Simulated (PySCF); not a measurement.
# C₄H₇BO: runs on many settings, part 2 of 2

PySCF 2.14.0. Atoms count from 0. The steps go on from the part before.

**4. J couplings: PBE0/3-21G**

Job settings and geometry (Å):

```
{"job": {"kind": "j", "xc": "PBE0", "basis": "3-21G", "scf": {"damp": 0.1}}, "charge": 0, "multiplicity": 1}
B     -1.146101    -1.208399    -0.782159
C     -0.925236     0.214874    -0.215815
C     -1.926698     1.112910    -0.214969
O      0.206455     0.586180     0.475561
C      1.372391    -0.056006     0.220912
C      2.452439     0.145045     0.959702
H     -1.983815    -1.368744    -1.578107
H     -0.543410    -2.122713    -0.372434
H     -2.852672     0.903467    -0.715157
H     -1.842335     2.049107     0.312495
H      1.372273    -0.718961    -0.638598
H      3.377472    -0.345519     0.725876
H      2.434848     0.809244     1.804964
```

With the program's defaults for keys left out, this is: PBE0/3-21G indirect spin-spin coupling, non-relativistic, gas phase.

Standard output:

```text
damping 0.10 in the first 6 cycles
final grid: 104856 points
cycle   1  E = -254.8602619057  dE =  6.382e-01  |g| = 4.375e-01  |ddm| = 3.459e+00
cycle   2  E = -254.8555905384  dE =  4.671e-03  |g| = 4.790e-01  |ddm| = 8.021e-01
cycle   3  E = -254.8359386517  dE =  1.965e-02  |g| = 5.733e-01  |ddm| = 8.009e-01
cycle   4  E = -254.8007677975  dE =  3.517e-02  |g| = 6.932e-01  |ddm| = 9.784e-01
cycle   5  E = -254.7493122390  dE =  5.146e-02  |g| = 8.412e-01  |ddm| = 1.194e+00
cycle   6  E = -254.5395180032  dE =  2.098e-01  |g| = 1.254e+00  |ddm| = 1.713e+00
cycle   7  E = -254.1342250973  dE =  4.053e-01  |g| = 1.786e+00  |ddm| = 2.508e+00
cycle   8  E = -254.8962154869  dE = -7.620e-01  |g| = 1.555e-01  |ddm| = 1.560e+00
cycle   9  E = -254.8990464238  dE = -2.831e-03  |g| = 1.174e-01  |ddm| = 2.617e-01
cycle  10  E = -254.9023380525  dE = -3.292e-03  |g| = 1.232e-02  |ddm| = 1.133e-01
cycle  11  E = -254.9023748783  dE = -3.683e-05  |g| = 5.584e-03  |ddm| = 1.676e-02
cycle  12  E = -254.9023817383  dE = -6.860e-06  |g| = 1.579e-03  |ddm| = 6.011e-03
cycle  13  E = -254.9023825166  dE = -7.784e-07  |g| = 3.581e-04  |ddm| = 1.931e-03
cycle  14  E = -254.9023825652  dE = -4.857e-08  |g| = 1.322e-04  |ddm| = 6.742e-04
cycle  15  E = -254.9023825719  dE = -6.704e-09  |g| = 2.140e-05  |ddm| = 2.645e-04
cycle  16  E = -254.9023825720  dE = -1.401e-10  |g| = 1.116e-05  |ddm| = 4.236e-05
converged SCF energy = -254.9023825720

Indirect spin-spin couplings (Hz)
  i      j    bonds     total        FC       PSO       DSO        SD
  0 B    1 C    1     48.117    49.387    -1.470     0.240    -0.040
  0 B    2 C    2      5.923     4.999     0.480    -0.058     0.503
  0 B    3 O    2      0.694     0.472     0.223     0.020    -0.020
  0 B    4 C    3      1.865     1.900    -0.048     0.026    -0.012
  0 B    5 C    4     -0.261    -0.207     0.036    -0.073    -0.018
  0 B    6 H    1     91.185    91.868    -1.644     0.573     0.388
  0 B    7 H    1     88.154    88.767    -1.616     0.605     0.398
  0 B    8 H    3      0.739     0.737     0.078    -0.015    -0.061
  0 B    9 H    3      2.343     2.808     0.235    -0.641    -0.058
  0 B   10 H    4      0.281     0.055    -0.170     0.435    -0.040
  1 C    2 C    1     57.918    63.956    -6.248     0.210         -
  1 C    3 O    1     17.205    14.822     2.553    -0.169         -
  1 C    4 C    2     -0.103     0.228    -0.306    -0.026         -
  1 C    5 C    3      2.745     2.781     0.065    -0.101         -
  1 C    6 H    2      3.881     4.268    -0.375    -0.013         -
  1 C    7 H    2     -2.077    -1.752    -0.308    -0.017         -
  1 C    8 H    2      1.300     2.980    -1.330    -0.350         -
  1 C    9 H    2     -9.227    -7.574    -1.285    -0.367         -
  1 C   10 H    3      3.283     3.307    -0.195     0.171         -
  1 C   11 H    4      0.709     0.961     0.086    -0.338         -
  1 C   12 H    4     -0.270    -0.026     0.078    -0.321         -
  2 C    3 O    2     -9.472   -10.312     0.832     0.007         -
  2 C    4 C    3      3.465     3.456     0.112    -0.103         -
  2 C    5 C    4      0.995     0.995     0.076    -0.076         -
  2 C    6 H    3      0.228     0.150     0.115    -0.037         -
  2 C    7 H    3      1.663     1.848     0.184    -0.369         -
  2 C    8 H    1    122.752   122.008     0.055     0.688         -
  2 C    9 H    1    118.258   117.492     0.055     0.712         -
  2 C   10 H    4     -0.458    -0.291     0.150    -0.317         -
  2 C   11 H    5     -0.616    -0.421     0.093    -0.288         -
  2 C   12 H    5     -0.656    -0.503     0.038    -0.190         -
  3 O    4 C    1     15.930    13.375     2.716    -0.162         -
  3 O    5 C    2     -7.693    -8.636     0.923     0.021         -
  3 O    6 H    3     -1.575    -1.801     0.045     0.180         -
  3 O    7 H    3     -0.937    -1.028     0.079     0.013         -
  3 O    8 H    3     -7.482    -7.939     0.186     0.272         -
  3 O    9 H    3     -2.180    -2.475     0.358    -0.063         -
  3 O   10 H    2     -0.348    -0.887     0.407     0.133         -
  3 O   11 H    3     -7.515    -7.979     0.186     0.278         -
  3 O   12 H    3     -1.896    -2.198     0.330    -0.028         -
  4 C    5 C    1     68.600    74.396    -5.988     0.192         -
  4 C    7 H    4      1.017     0.860    -0.071     0.227         -
  4 C    8 H    4      0.459     0.726     0.107    -0.374         -
  4 C    9 H    4     -0.519    -0.294     0.101    -0.326         -
  4 C   10 H    1    123.628   122.300     0.186     1.141         -
  4 C   11 H    2     -0.582     1.025    -1.187    -0.420         -
  4 C   12 H    2     -9.458    -7.839    -1.192    -0.427         -
  5 C    6 H    5     -0.168    -0.014     0.094    -0.249         -
  5 C    8 H    5     -0.580    -0.385     0.102    -0.297         -
  5 C    9 H    5     -0.641    -0.492     0.040    -0.188         -
  5 C   10 H    2     -0.771     0.620    -0.898    -0.493         -
  5 C   11 H    1    119.753   118.319     0.731     0.703         -
  5 C   12 H    1    117.202   115.740     0.727     0.735         -
  6 H    7 H    2     -3.633    -2.074     0.351    -1.909         -
  6 H    8 H    4      1.597     1.032    -0.412     0.977         -
  6 H    9 H    4      0.335     1.317     0.561    -1.543         -
  6 H   10 H    5     -0.366    -0.194     0.061    -0.233         -
  6 H   11 H    6     -0.424     0.085     0.255    -0.764         -
  6 H   12 H    6     -0.580     0.063     0.319    -0.961         -
  7 H    8 H    4      0.576     1.334     0.384    -1.142         -
  7 H    9 H    4      1.797     2.830     0.526    -1.558         -
  7 H   10 H    5      0.938    -0.178    -0.666     1.782         -
  7 H   12 H    6     -0.302     0.212     0.251    -0.765         -
  8 H    9 H    2     -7.485    -5.579     1.461    -3.366         -
  8 H   10 H    5     -0.783    -0.108     0.375    -1.051         -
  8 H   12 H    6     -0.275     0.384     0.298    -0.957         -
  9 H   10 H    5     -0.907    -0.026     0.474    -1.356         -
  9 H   11 H    6     -0.246     0.404     0.291    -0.942         -
 10 H   11 H    3      5.442     6.122    -0.152    -0.528         -
 10 H   12 H    3      8.373    10.921     0.650    -3.198         -
 11 H   12 H    2     -7.845    -6.011     1.638    -3.473         -
```

It took 6.4 s on 1 thread of Intel Xeon Platinum 8488C, shared host; peak memory 0.5 GiB.

The basis is not made for couplings: without tight functions at the nuclei these values are rough.

Couplings of 1 Hz or more, nine at most for each number of bonds, with means over like pairs (isotopes 11B, 13C, 1H, 17O):

```
   pair  bonds  J (Hz)  Fermi contact (Hz)  dihedral (°)
 C4–H10      1   123.6               122.3             –
  C2–H8      1   122.8               122.0             –
 C5–H11      1   119.8               118.3             –
  C2–H9      1   118.3               117.5             –
 C5–H12      1   117.2               115.7             –
  B0–H6      1    89.7                90.3             –
  C4–C5      1    68.6                74.4             –
  C1–C2      1    57.9                64.0             –
  B0–C1      1    48.1                49.4             –
  C2–O3      2    -9.5               -10.3             –
 C4–H12      2    -9.5                -7.8             –
  C1–H9      2    -9.2                -7.6             –
H11–H12      2    -7.8                -6.0             –
  O3–C5      2    -7.7                -8.6             –
  H8–H9      2    -7.5                -5.6             –
  B0–C2      2     5.9                 5.0             –
  H6–H7      2    -3.6                -2.1             –
  C1–H8      2     1.3                 3.0             –
H10–H12      3     8.4                10.9           180
 O3–H11      3    -7.5                -8.0          -178
  O3–H8      3    -7.5                -7.9          -179
H10–H11      3     5.4                 6.1             0
  C2–C4      3     3.5                 3.5          -161
 C1–H10      3     3.3                 3.3            10
  C1–C5      3     2.7                 2.8          -172
  B0–H9      3     2.3                 2.8           170
  O3–H9      3    -2.2                -2.5            -1
  H6–H8      4     1.1                 1.2             –
  H6–H9      4     1.1                 2.1             –
```

The spin-dipole term was solved for some atoms only; pairs without it lack that part.

The response was solved for the nuclei of B, C, H alone, so couplings that need other nuclei can be missing.

Quadrupole couplings from the field gradients of the same density:

```
atom  isotope  eQq/h (MHz)     η
  O3      17O       -9.873  0.44
  B0      11B        4.488  0.11
```

Shifts (PBE0/pcSseg-1, scaled to CDCl3 for protons on carbon, raw for the others) and these couplings together give the proton spectrum at 300 MHz below. Couplings to quadrupolar nuclei are left out.

1H NMR δ 6.94 (br, 2H), 6.40 (dd, J = 8.4, 5.4 Hz, 1H), 5.95 (dt, J = 7.5, 1.1 Hz, 1H), 5.53 (dt, J = 7.5, 1.1 Hz, 1H), 4.73 (t, J = 8.1 Hz, 1H), 4.30 (dd, J = 7.8, 5.4 Hz, 1H).

**5. Shielding tensors: PBE0/pcSseg-1**

Settings changed since step 4:

```diff
@@ -1,2 +1,2 @@
-{"job": {"kind": "j", "xc": "PBE0", "basis": "3-21G", "scf": {"damp": 0.1}}, "charge": 0, "multiplicity": 1}
+{"job": {"kind": "nmr", "xc": "PBE0", "basis": "pcSseg-1", "pop": true, "scf": {"level_shift": 0.3}}, "charge": 0, "multiplicity": 1}
 B     -1.146101    -1.208399    -0.782159
```

Method: GIAO PBE0/pcSseg-1 NMR shielding, non-relativistic, gas phase.

Standard output:

```text
final grid: 104856 points
cycle   1  E = -256.2143653079  dE =  7.348e-01  |g| = 5.481e-01  |ddm| = 3.047e+00
cycle   2  E = -256.2521021190  dE = -3.774e-02  |g| = 4.457e-01  |ddm| = 6.028e-01
cycle   3  E = -256.2835200189  dE = -3.142e-02  |g| = 7.909e-02  |ddm| = 1.893e-01
cycle   4  E = -256.2849235006  dE = -1.403e-03  |g| = 2.802e-02  |ddm| = 7.710e-02
cycle   5  E = -256.2851094458  dE = -1.859e-04  |g| = 5.924e-03  |ddm| = 2.821e-02
cycle   6  E = -256.2851233309  dE = -1.389e-05  |g| = 2.323e-03  |ddm| = 9.884e-03
cycle   7  E = -256.2851258434  dE = -2.513e-06  |g| = 7.543e-04  |ddm| = 4.231e-03
cycle   8  E = -256.2851263455  dE = -5.021e-07  |g| = 3.845e-04  |ddm| = 1.994e-03
cycle   9  E = -256.2851264921  dE = -1.466e-07  |g| = 1.921e-04  |ddm| = 9.411e-04
cycle  10  E = -256.2851265370  dE = -4.497e-08  |g| = 1.051e-04  |ddm| = 4.755e-04
cycle  11  E = -256.2851265525  dE = -1.549e-08  |g| = 5.863e-05  |ddm| = 2.564e-04
cycle  12  E = -256.2851265580  dE = -5.452e-09  |g| = 3.815e-05  |ddm| = 1.331e-04
cycle  13  E = -256.2851265600  dE = -2.048e-09  |g| = 2.296e-05  |ddm| = 8.764e-05
cycle  14  E = -256.2851265608  dE = -7.551e-10  |g| = 1.515e-05  |ddm| = 4.856e-05
level shift removed, Fock matrix diagonalised once more
converged SCF energy = -256.2851265608

GIAO shielding tensors (ppm)
atom      isotropic    diamagn.    paramagn.     s11        s22        s33       span
  0 B       29.655     194.820    -165.165    -26.476    -13.492    128.933    155.409
  1 C        4.008     253.987    -249.978   -103.201     15.102    100.123    203.324
  2 C       53.967     255.131    -201.164    -46.217     54.099    154.017    200.234
  3 O      122.040     399.798    -277.758     50.723     79.200    236.198    185.475
  4 C       28.934     255.700    -226.766    -76.294     67.001     96.096    172.390
  5 C       90.687     254.953    -164.265     -9.582    116.333    165.310    174.892
  6 H       24.971      30.316      -5.345     19.182     27.255     28.476      9.294
  7 H       24.582      30.469      -5.888     18.155     26.668     28.921     10.766
  8 H       25.965      29.930      -3.965     23.498     25.608     28.789      5.291
  9 H       25.521      30.957      -5.435     22.228     25.193     29.144      6.916
 10 H       25.038      32.578      -7.540     23.480     23.771     27.865      4.385
 11 H       27.270      29.374      -2.103     25.337     26.358     30.116      4.778
 12 H       26.815      31.154      -4.339     24.345     25.402     30.697      6.353
```

Wall time 16 s (1 thread of Intel Xeon Platinum 8488C, shared host); peak memory 0.69 GiB.

This run: δ C1 182.9, C4 158.0, C2 133.0, C5 96.2, H6 6.94, H10 6.68 ppm (means over like atoms).

**6. TDDFT and polarisability: r2SCAN/LANL2DZ**

Settings changed since step 5:

```diff
@@ -1,2 +1,2 @@
-{"job": {"kind": "nmr", "xc": "PBE0", "basis": "pcSseg-1", "pop": true, "scf": {"level_shift": 0.3}}, "charge": 0, "multiplicity": 1}
+{"job": {"kind": "uv", "xc": "r2SCAN", "basis": "LANL2DZ", "nstates": 3, "ntriplets": 2, "tda": false, "max_iter": 2, "scf": {"max_cycle": 86}}, "charge": 0, "multiplicity": 1}
 B     -1.146101    -1.208399    -0.782159
```

Method: r2SCAN/LANL2DZ.

Standard output:

```text
NotImplementedError: meta-GGA kernel
```

Wall time 6 s (1 thread of Intel Xeon Platinum 8488C, shared host); peak memory 0.41 GiB.

Why it failed: This response code has no terms for the kinetic-energy density, so it refuses meta-GGA functionals here. Cure: take a GGA or a hybrid, or another code.

**7. Results**

The summary covers parts 1 to 2.

| quantity | value |
| --- | --- |
| 13C shifts against TMS (PBE0/pcSseg-1) | 182.9, 158.0, 133.0, 96.2 ppm |
| 1H shifts against TMS (PBE0/pcSseg-1, means over atoms taken as alike) | 6.94, 6.68, 6.20, 5.75, 4.90, 4.45 ppm |
| 11B shifts against BF3·OEt2 (PBE0/pcSseg-1) | 70.4 ppm |
| 17O shifts against H2O (PBE0/pcSseg-1) | 214.0 ppm |
| surface potential, least and greatest | -1.01 V and 1.30 V |
| lowest singlet (PBE0/def2-SVPD) | 3.47 eV (358 nm), f = 0.036 |
| brightest single state of those computed | state 5, 6.27 eV, f = 0.411 |
| lowest triplet | 2.54 eV |
| largest coupling of the table (PBE0/3-21G) | 1J(C,H) C4–H10, 123.6 Hz |
| property runs in this session | 5, of which 1 failed and 0 gave unsound results |

What this shows: Single values in the summary come from the first run of each kind that ended normally (PBE0/pcSseg-1; PBE0/def2-SVPD; PBE0/3-21G), which need not be the best level. By nearest atom (PBE0/pcSseg-1), the HOMO sits on C5 29 %; O3 24 % and the LUMO on B0 40 %; C2 20 %. The first singlet state (HOMO→LUMO 0.98) lies at 3.47 eV and is weak; of the 6 states computed, the strongest absorption comes from state 5 at 6.27 eV. The lowest triplet lies 0.93 eV below the lowest singlet (triplets in Tamm-Dancoff, singlets in full TDDFT). Of the pairs tabulated at PBE0/3-21G, C4–H10 couples most strongly (123.6 Hz; Fermi contact 122.3 Hz). Couplings across rotatable bonds belong to this one conformer; where others are populated, the observed values are averages. Couplings from bases without tight functions are rough.
